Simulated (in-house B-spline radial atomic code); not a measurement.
**Np⁸⁺: excited configurations in jj coupling**

Aim: the energies of several excited configurations of Np⁸⁺ above a reference configuration, each from its own self-consistent run.

Program: in-house B-spline radial atomic code version 1. Level of theory: Dirac-Hartree-Fock, average of configuration, Fermi nucleus, basis-set limit. These are calculated values, not measurements, unless marked.

### 1 The system

| Quantity | Value |
| --- | --- |
| element | neptunium (Z = 93) |
| charge | +8 |
| electrons | 85 |
| configuration | 1s2 2s2 2p6 3s2 3p6 3d10 4s2 4p6 4d10 4f14 5s2 5p6 5d10 5f-1 6s2 6p-2 6p+2 |
| Hamiltonian | Dirac-Coulomb |
| nucleus | Fermi, rms radius 5.744 fm |

In configurations, a minus sign after the shell means j = l − 1/2 and a plus sign j = l + 1/2; the count of electrons follows.

Settings of the run:

```ini
Z = 93
electrons = 85.0
configuration = 1s2 2s2 2p6 3s2 3p6 3d10 4s2 4p6 4d10 4f14 5s2 5p6 5d10 5f-1 6s2 6p-2 6p+2
hamiltonian = dirac
method = hf
spin_polarised = False
nucleus = fermi
rms_radius = 5.743554869145866
mass_number = 237
atomic_mass = 237.04817164
speed_of_light = 137.035999084
```

The reference is known from an earlier run: -28833.332627 hartree in all. Up to eight levels, counted from the top:

```csv
orbital,occupation,energy (eV),<r> (bohr)
5p1/2,2,-398.54,0.6799
5p3/2,4,-337.16,0.7535
5d3/2,4,-231.68,0.8335
5d5/2,6,-220.80,0.8565
6s1/2,2,-155.64,1.351
6p1/2,2,-131.93,1.449
6p3/2,2,-118.00,1.592
5f5/2,1,-113.04,1.116
```

### 2 Run with 1s2 2s2 2p6 3s2 3p6 3d10 4s2 4p6 4d10 4f-5 4f+8 5s2 5p6 5d10 5f-1 6s2 6p-2 6p+2 7p+1

Settings of the run:

```ini
Z = 93
electrons = 85.0
configuration = 1s2 2s2 2p6 3s2 3p6 3d10 4s2 4p6 4d10 4f-5 4f+8 5s2 5p6 5d10 5f-1 6s2 6p-2 6p+2 7p+1
hamiltonian = dirac
method = hf
spin_polarised = False
nucleus = fermi
rms_radius = 5.743554869145866
mass_number = 237
atomic_mass = 237.04817164
speed_of_light = 137.035999084
```

Main fields of the result record, rounded:

```text
status: converged
iterations: 9
energy [hartree]: {"total": -28815.9410666, "kinetic": 35434.4770574, "nuclear": -74073.5200187, "coulomb": 10289.7407583, "exact_exchange": -466.638863532}
breit [hartree]: {"gaunt": 43.7364, "retardation": -4.608408, "frequency_dependence": -1.059763}
qed [hartree]: {"self_energy": 35.52262, "uehling": -9.007624, "wichmann_kroll": 0.4854276}
total_with_corrections [hartree]: -28750.8345976
orbitals [hartree, bohr; first row names the columns]:
  - ["name", "occ", "eps", "<r>"]
  - ["1s1/2", 2.0, -4398.5321, 0.01344]
  - ["2s1/2", 2.0, -836.48681, 0.055596]
  - ["2p1/2", 2.0, -806.09473, 0.045011]
  - ["2p3/2", 4.0, -657.52404, 0.055339]
  - ["3s1/2", 2.0, -219.36553, 0.14466]
  - ["3p1/2", 2.0, -205.5538, 0.13594]
  - ["3p3/2", 4.0, -170.89551, 0.15443]
  - ["3d3/2", 4.0, -149.16607, 0.13325]
  - ["3d5/2", 6.0, -142.29307, 0.13875]
  - ["4s1/2", 2.0, -61.947635, 0.31337]
  - ["4p1/2", 2.0, -55.625626, 0.3116]
  - ["4p3/2", 4.0, -46.393728, 0.34649]
  - ["4d3/2", 4.0, -36.269896, 0.34269]
  - ["4d5/2", 6.0, -34.670265, 0.35302]
  - ["4f5/2", 5.0, -21.484742, 0.34021]
  - ["4f7/2", 8.0, -21.065111, 0.34533]
  - ["5s1/2", 2.0, -17.996582, 0.64806]
  - ["5p1/2", 2.0, -15.418463, 0.67147]
  - ["5p3/2", 4.0, -13.093807, 0.74258]
  - ["5d3/2", 4.0, -9.1426843, 0.81607]
  - ["5d5/2", 6.0, -8.730585, 0.8377]
  - ["5f5/2", 1.0, -4.6257565, 1.0591]
  - ["6s1/2", 2.0, -6.0841625, 1.3162]
  - ["6p1/2", 2.0, -5.1728056, 1.4065]
  - ["6p3/2", 2.0, -4.6261618, 1.5336]
  - ["7p3/2", 1.0, -2.3535243, 2.8803]
sum_r [bohr^k]: {"-1": 796.647, "1": 39.93414, "2": 40.63082}
energy_minus_base [hartree]: 17.3915609
energy_minus_base_with_corrections [hartree]: 17.4019548
```

Wall time 1.6 s (1 thread, shared host).

energy_minus_base is the energy less that of the reference run.

### 3 Run with 1s2 2s2 2p6 3s2 3p6 3d10 4s2 4p6 4d10 4f-6 4f+7 5s2 5p6 5d10 5f+1 6s2 6p-2 6p+2 9d+1

Settings of the run:

```ini
Z = 93
electrons = 85.0
configuration = 1s2 2s2 2p6 3s2 3p6 3d10 4s2 4p6 4d10 4f-6 4f+7 5s2 5p6 5d10 5f+1 6s2 6p-2 6p+2 9d+1
hamiltonian = dirac
method = hf
spin_polarised = False
nucleus = fermi
rms_radius = 5.743554869145866
mass_number = 237
atomic_mass = 237.04817164
speed_of_light = 137.035999084
```

From the record:

```text
status: converged
iterations: 9
energy [hartree]: {"total": -28814.8647229, "kinetic": 35434.0764754, "nuclear": -74054.222054, "coulomb": 10271.8974183, "exact_exchange": -466.616562652}
breit [hartree]: {"gaunt": 43.74515, "retardation": -4.608093, "frequency_dependence": -1.059358}
qed [hartree]: {"self_energy": 35.52099, "uehling": -9.007627, "wichmann_kroll": 0.4854274}
total_with_corrections [hartree]: -28749.7504283
orbitals [hartree, bohr; first row names the columns]:
  - ["name", "occ", "eps", "<r>"]
  - ["1s1/2", 2.0, -4398.7384, 0.01344]
  - ["2s1/2", 2.0, -836.68854, 0.055596]
  - ["2p1/2", 2.0, -806.29891, 0.045011]
  - ["2p3/2", 4.0, -657.72431, 0.055339]
  - ["3s1/2", 2.0, -219.56948, 0.14466]
  - ["3p1/2", 2.0, -205.79378, 0.13596]
  - ["3p3/2", 4.0, -171.07711, 0.15442]
  - ["3d3/2", 4.0, -149.43879, 0.13331]
  - ["3d5/2", 6.0, -142.44797, 0.13871]
  - ["4s1/2", 2.0, -62.165, 0.31339]
  - ["4p1/2", 2.0, -55.914561, 0.3116]
  - ["4p3/2", 4.0, -46.580823, 0.34656]
  - ["4d3/2", 4.0, -36.618892, 0.34254]
  - ["4d5/2", 6.0, -34.806255, 0.35319]
  - ["4f5/2", 6.0, -21.734835, 0.34031]
  - ["4f7/2", 7.0, -21.261026, 0.34539]
  - ["5s1/2", 2.0, -18.21642, 0.64802]
  - ["5p1/2", 2.0, -15.627668, 0.67073]
  - ["5p3/2", 4.0, -13.320588, 0.74277]
  - ["5d3/2", 4.0, -9.3172348, 0.81424]
  - ["5d5/2", 6.0, -8.9773735, 0.83791]
  - ["5f7/2", 1.0, -4.7758465, 1.0675]
  - ["6s1/2", 2.0, -6.2850527, 1.3147]
  - ["6p1/2", 2.0, -5.3627727, 1.4044]
  - ["6p3/2", 2.0, -4.8236349, 1.536]
  - ["9d5/2", 1.0, -0.90279917, 7.2213]
sum_r [bohr^k]: {"-1": 796.4395, "1": 44.27101, "2": 89.63505}
energy_minus_base [hartree]: 18.4679045
energy_minus_base_with_corrections [hartree]: 18.4861241
```

Run time: 1.8 s. Hardware: 1 thread, shared host.

### 4 Run with 1s2 2s2 2p6 3s2 3p6 3d10 4s2 4p6 4d10 4f14 5s2 5p6 5d-3 5d+6 5f-1 6s2 6p-1 6p+4

Settings of the run:

```ini
Z = 93
electrons = 85.0
configuration = 1s2 2s2 2p6 3s2 3p6 3d10 4s2 4p6 4d10 4f14 5s2 5p6 5d-3 5d+6 5f-1 6s2 6p-1 6p+4
hamiltonian = dirac
method = hf
spin_polarised = False
nucleus = fermi
rms_radius = 5.743554869145866
mass_number = 237
atomic_mass = 237.04817164
speed_of_light = 137.035999084
```

From the record:

```text
status: converged
iterations: 9
energy [hartree]: {"total": -28828.8081256, "kinetic": 35443.0398339, "nuclear": -74160.6634652, "coulomb": 10358.0828079, "exact_exchange": -469.267302244}
breit [hartree]: {"gaunt": 43.7232, "retardation": -4.605646, "frequency_dependence": -1.06054}
qed [hartree]: {"self_energy": 35.51638, "uehling": -9.006164, "wichmann_kroll": 0.4853463}
total_with_corrections [hartree]: -28763.7177513
orbitals [hartree, bohr; first row names the columns]:
  - ["name", "occ", "eps", "<r>"]
  - ["1s1/2", 2.0, -4397.5657, 0.01344]
  - ["2s1/2", 2.0, -835.4328, 0.055593]
  - ["2p1/2", 2.0, -805.04954, 0.045008]
  - ["2p3/2", 4.0, -656.47446, 0.055334]
  - ["3s1/2", 2.0, -218.21199, 0.14467]
  - ["3p1/2", 2.0, -204.42306, 0.13596]
  - ["3p3/2", 4.0, -169.74054, 0.15444]
  - ["3d3/2", 4.0, -148.06615, 0.13332]
  - ["3d5/2", 6.0, -141.12865, 0.13875]
  - ["4s1/2", 2.0, -61.020244, 0.31415]
  - ["4p1/2", 2.0, -54.729284, 0.31257]
  - ["4p3/2", 4.0, -45.530535, 0.3477]
  - ["4d3/2", 4.0, -35.488067, 0.34469]
  - ["4d5/2", 6.0, -33.808197, 0.35492]
  - ["4f5/2", 6.0, -20.595256, 0.34346]
  - ["4f7/2", 8.0, -20.150335, 0.3489]
  - ["5s1/2", 2.0, -17.532784, 0.65251]
  - ["5p1/2", 2.0, -14.892438, 0.67772]
  - ["5p3/2", 4.0, -12.720447, 0.74763]
  - ["5d3/2", 3.0, -8.7972796, 0.82415]
  - ["5d5/2", 6.0, -8.4148548, 0.8492]
  - ["5f5/2", 1.0, -4.3217896, 1.0879]
  - ["6s1/2", 2.0, -5.9075796, 1.3379]
  - ["6p1/2", 1.0, -5.0196415, 1.427]
  - ["6p3/2", 4.0, -4.4408215, 1.5683]
sum_r [bohr^k]: {"-1": 797.584, "1": 38.68121, "2": 34.99101}
energy_minus_base [hartree]: 4.52450181
energy_minus_base_with_corrections [hartree]: 4.51880114
```

Wall time 1.5 s (1 thread, shared host).

### 5 Run with 1s2 2s2 2p6 3s2 3p6 3d10 4s2 4p6 4d10 4f14 5s2 5p6 5d-3 5d+6 5f-1 6s2 6p-1 6p+3 9d+1

Settings of the run:

```ini
Z = 93
electrons = 85.0
configuration = 1s2 2s2 2p6 3s2 3p6 3d10 4s2 4p6 4d10 4f14 5s2 5p6 5d-3 5d+6 5f-1 6s2 6p-1 6p+3 9d+1
hamiltonian = dirac
method = hf
spin_polarised = False
nucleus = fermi
rms_radius = 5.743554869145866
mass_number = 237
atomic_mass = 237.04817164
speed_of_light = 137.035999084
```

From the record:

```text
status: converged
iterations: 9
energy [hartree]: {"total": -28825.2838421, "kinetic": 35439.5400021, "nuclear": -74115.5148886, "coulomb": 10319.0673219, "exact_exchange": -468.376277475}
breit [hartree]: {"gaunt": 43.71896, "retardation": -4.604779, "frequency_dependence": -1.059932}
qed [hartree]: {"self_energy": 35.51626, "uehling": -9.00637, "wichmann_kroll": 0.4853563}
total_with_corrections [hartree]: -28760.1965478
orbitals [hartree, bohr; first row names the columns]:
  - ["name", "occ", "eps", "<r>"]
  - ["1s1/2", 2.0, -4398.0515, 0.01344]
  - ["2s1/2", 2.0, -835.91014, 0.055593]
  - ["2p1/2", 2.0, -805.52934, 0.045007]
  - ["2p3/2", 4.0, -656.95079, 0.055334]
  - ["3s1/2", 2.0, -218.68197, 0.14467]
  - ["3p1/2", 2.0, -204.89439, 0.13596]
  - ["3p3/2", 4.0, -170.20891, 0.15444]
  - ["3d3/2", 4.0, -148.53745, 0.13332]
  - ["3d5/2", 6.0, -141.59921, 0.13875]
  - ["4s1/2", 2.0, -61.48363, 0.31414]
  - ["4p1/2", 2.0, -55.194326, 0.31255]
  - ["4p3/2", 4.0, -45.991252, 0.34771]
  - ["4d3/2", 4.0, -35.952125, 0.34466]
  - ["4d5/2", 6.0, -34.271245, 0.35487]
  - ["4f5/2", 6.0, -21.059408, 0.34339]
  - ["4f7/2", 8.0, -20.61367, 0.34882]
  - ["5s1/2", 2.0, -17.978771, 0.65234]
  - ["5p1/2", 2.0, -15.34164, 0.67733]
  - ["5p3/2", 4.0, -13.159268, 0.74828]
  - ["5d3/2", 3.0, -9.2388287, 0.82234]
  - ["5d5/2", 6.0, -8.8516718, 0.84656]
  - ["5f5/2", 1.0, -4.7440976, 1.0747]
  - ["6s1/2", 2.0, -6.2567399, 1.3236]
  - ["6p1/2", 1.0, -5.387176, 1.4098]
  - ["6p3/2", 3.0, -4.8002651, 1.5437]
  - ["9d5/2", 1.0, -0.90165969, 7.2326]
sum_r [bohr^k]: {"-1": 797.0985, "1": 44.19152, "2": 90.05985}
energy_minus_base [hartree]: 8.04878535
energy_minus_base_with_corrections [hartree]: 8.04000465
```

It took 1.9 s on 1 thread, shared host.

### 6 Run with 1s2 2s2 2p6 3s2 3p6 3d10 4s2 4p6 4d10 4f14 5s2 5p6 5d10 6s2 6p-1 6p+4

Settings of the run:

```ini
Z = 93
electrons = 85.0
configuration = 1s2 2s2 2p6 3s2 3p6 3d10 4s2 4p6 4d10 4f14 5s2 5p6 5d10 6s2 6p-1 6p+4
hamiltonian = dirac
method = hf
spin_polarised = False
nucleus = fermi
rms_radius = 5.743554869145866
mass_number = 237
atomic_mass = 237.04817164
speed_of_light = 137.035999084
```

From the record:

```text
status: converged
iterations: 9
energy [hartree]: {"total": -28833.1051899, "kinetic": 35447.7123876, "nuclear": -74182.7552194, "coulomb": 10372.6380026, "exact_exchange": -470.70036061}
breit [hartree]: {"gaunt": 43.73381, "retardation": -4.606959, "frequency_dependence": -1.060323}
qed [hartree]: {"self_energy": 35.51509, "uehling": -9.005888, "wichmann_kroll": 0.4853316}
total_with_corrections [hartree]: -28768.006327
orbitals [hartree, bohr; first row names the columns]:
  - ["name", "occ", "eps", "<r>"]
  - ["1s1/2", 2.0, -4397.3227, 0.01344]
  - ["2s1/2", 2.0, -835.20284, 0.055594]
  - ["2p1/2", 2.0, -804.82153, 0.045009]
  - ["2p3/2", 4.0, -656.24128, 0.055336]
  - ["3s1/2", 2.0, -218.0224, 0.14467]
  - ["3p1/2", 2.0, -204.22964, 0.13597]
  - ["3p3/2", 4.0, -169.55271, 0.15445]
  - ["3d3/2", 4.0, -147.87526, 0.13331]
  - ["3d5/2", 6.0, -140.93587, 0.13877]
  - ["4s1/2", 2.0, -60.846417, 0.31417]
  - ["4p1/2", 2.0, -54.562538, 0.31256]
  - ["4p3/2", 4.0, -45.356576, 0.34776]
  - ["4d3/2", 4.0, -35.332122, 0.34433]
  - ["4d5/2", 6.0, -33.633526, 0.35503]
  - ["4f5/2", 6.0, -20.419368, 0.34382]
  - ["4f7/2", 8.0, -19.978979, 0.34908]
  - ["5s1/2", 2.0, -17.423261, 0.65381]
  - ["5p1/2", 2.0, -14.840074, 0.67949]
  - ["5p3/2", 4.0, -12.620041, 0.74963]
  - ["5d3/2", 4.0, -8.6611844, 0.82708]
  - ["5d5/2", 6.0, -8.3199944, 0.85307]
  - ["6s1/2", 2.0, -5.8688193, 1.3437]
  - ["6p1/2", 1.0, -4.985071, 1.4334]
  - ["6p3/2", 4.0, -4.4152331, 1.5758]
sum_r [bohr^k]: {"-1": 797.8215, "1": 38.51781, "2": 34.64622}
energy_minus_base [hartree]: 0.227437559
energy_minus_base_with_corrections [hartree]: 0.230225431
```

Wall time 1.4 s (1 thread, shared host).

Radial density 4πr²n(r) and radial functions P(r) = rR(r):

```csv
r (bohr),4πr²n,6s1/2,6p3/2
0.00150,40.28,0.0939,0.0031
0.00231,65.50,0.1168,0.0068
0.00357,98.36,0.1363,0.0145
0.00549,130.1,0.1419,0.0297
0.00846,145.1,0.1161,0.0578
0.0130,134.9,0.0401,0.1033
0.0201,128.7,-0.0887,0.1613
0.0309,163.2,-0.2030,0.1932
0.0476,176.3,-0.1570,0.1192
0.0733,145.7,0.1234,-0.1040
0.113,175.6,0.2947,-0.2657
0.174,120.6,-0.1136,0.0123
0.268,125.6,-0.3961,0.3750
0.413,76.62,0.3342,-0.0910
0.636,40.24,0.4460,-0.5482
0.980,19.54,-0.7413,0.3054
1.51,8.018,-0.9547,0.9832
2.32,1.176,-0.2712,0.4724
3.58,0.01085,-0.0148,0.0493
5.52,1.632e-06,-0.0001,0.0006
```

On the record's full grid the radial density has clear maxima near r = 0.0085, 0.038, 0.11, 0.27 bohr.

### 7 Run with 1s2 2s2 2p6 3s2 3p6 3d10 4s2 4p6 4d10 4f14 5s2 5p6 5d10 5f+1 6s2 6p-2 6p+1 10d+1

Settings of the run:

```ini
Z = 93
electrons = 85.0
configuration = 1s2 2s2 2p6 3s2 3p6 3d10 4s2 4p6 4d10 4f14 5s2 5p6 5d10 5f+1 6s2 6p-2 6p+1 10d+1
hamiltonian = dirac
method = hf
spin_polarised = False
nucleus = fermi
rms_radius = 5.743554869145866
mass_number = 237
atomic_mass = 237.04817164
speed_of_light = 137.035999084
```

From the record:

```text
status: converged
iterations: 9
energy [hartree]: {"total": -28829.6240744, "kinetic": 35445.0863328, "nuclear": -74153.5330059, "coulomb": 10348.8516811, "exact_exchange": -470.029082343}
breit [hartree]: {"gaunt": 43.72415, "retardation": -4.604465, "frequency_dependence": -1.057878}
qed [hartree]: {"self_energy": 35.51332, "uehling": -9.006362, "wichmann_kroll": 0.4853582}
total_with_corrections [hartree]: -28764.5321607
orbitals [hartree, bohr; first row names the columns]:
  - ["name", "occ", "eps", "<r>"]
  - ["1s1/2", 2.0, -4397.6389, 0.01344]
  - ["2s1/2", 2.0, -835.49563, 0.055593]
  - ["2p1/2", 2.0, -805.12762, 0.045008]
  - ["2p3/2", 4.0, -656.5302, 0.055335]
  - ["3s1/2", 2.0, -218.28506, 0.14467]
  - ["3p1/2", 2.0, -204.49985, 0.13596]
  - ["3p3/2", 4.0, -169.81241, 0.15446]
  - ["3d3/2", 4.0, -148.14132, 0.13331]
  - ["3d5/2", 6.0, -141.20467, 0.13876]
  - ["4s1/2", 2.0, -61.105975, 0.3142]
  - ["4p1/2", 2.0, -54.833603, 0.31253]
  - ["4p3/2", 4.0, -45.612129, 0.34786]
  - ["4d3/2", 4.0, -35.599215, 0.34435]
  - ["4d5/2", 6.0, -33.897752, 0.35504]
  - ["4f5/2", 6.0, -20.683468, 0.34386]
  - ["4f7/2", 8.0, -20.249808, 0.34904]
  - ["5s1/2", 2.0, -17.678617, 0.65485]
  - ["5p1/2", 2.0, -15.119508, 0.67894]
  - ["5p3/2", 4.0, -12.883099, 0.7531]
  - ["5d3/2", 4.0, -8.9471754, 0.83043]
  - ["5d5/2", 6.0, -8.626556, 0.85413]
  - ["5f7/2", 1.0, -4.5510081, 1.111]
  - ["6s1/2", 2.0, -6.107076, 1.3356]
  - ["6p1/2", 2.0, -5.2394313, 1.4318]
  - ["6p3/2", 1.0, -4.7366754, 1.566]
  - ["10d5/2", 1.0, -0.67594604, 9.7168]
sum_r [bohr^k]: {"-1": 797.5073, "1": 46.05745, "2": 135.3187}
energy_minus_base [hartree]: 3.70855303
energy_minus_base_with_corrections [hartree]: 3.7043917
```

Run time: 1.7 s. Hardware: 1 thread, shared host.

### 8 All configurations in order

| net move | configuration | energy above the reference (eV) | with Breit, QED, recoil (eV) | largest <r> (bohr) |
| --- | --- | --- | --- | --- |
| 5f5/2, 6p1/2 → 2×6p3/2 | 1s2 2s2 2p6 3s2 3p6 3d10 4s2 4p6 4d10 4f14 5s2 5p6 5d10 6s2 6p-1 6p+4 | 6.189 | 6.265 | 1.58 |
| 5f5/2, 6p3/2 → 10d5/2, 5f7/2 | 1s2 2s2 2p6 3s2 3p6 3d10 4s2 4p6 4d10 4f14 5s2 5p6 5d10 5f+1 6s2 6p-2 6p+1 10d+1 | 100.91 | 100.80 | 9.72 |
| 5d3/2, 6p1/2 → 2×6p3/2 | 1s2 2s2 2p6 3s2 3p6 3d10 4s2 4p6 4d10 4f14 5s2 5p6 5d-3 5d+6 5f-1 6s2 6p-1 6p+4 | 123.12 | 122.96 | 1.57 |
| 5d3/2, 6p1/2 → 6p3/2, 9d5/2 | 1s2 2s2 2p6 3s2 3p6 3d10 4s2 4p6 4d10 4f14 5s2 5p6 5d-3 5d+6 5f-1 6s2 6p-1 6p+3 9d+1 | 219.02 | 218.78 | 7.23 |
| 4f5/2 → 7p3/2 | 1s2 2s2 2p6 3s2 3p6 3d10 4s2 4p6 4d10 4f-5 4f+8 5s2 5p6 5d10 5f-1 6s2 6p-2 6p+2 7p+1 | 473.25 | 473.53 | 2.88 |
| 4f7/2, 5f5/2 → 5f7/2, 9d5/2 | 1s2 2s2 2p6 3s2 3p6 3d10 4s2 4p6 4d10 4f-6 4f+7 5s2 5p6 5d10 5f+1 6s2 6p-2 6p+2 9d+1 | 502.54 | 503.03 | 7.22 |

**Reading.** The energies run from 6.189 eV (5f5/2, 6p1/2 → 2×6p3/2) to 502.54 eV (4f7/2, 5f5/2 → 5f7/2, 9d5/2). Koopmans' estimate of the ionisation threshold is 113.04 eV; 4 configurations exceed it by over 2 % and could autoionise. Two partly filled shells share a symmetry and can mix in the average, which may lower the energy, for: 4f5/2 → 7p3/2; 4f7/2, 5f5/2 → 5f7/2, 9d5/2. These are averages over configurations, without correlation, not spectroscopic levels.
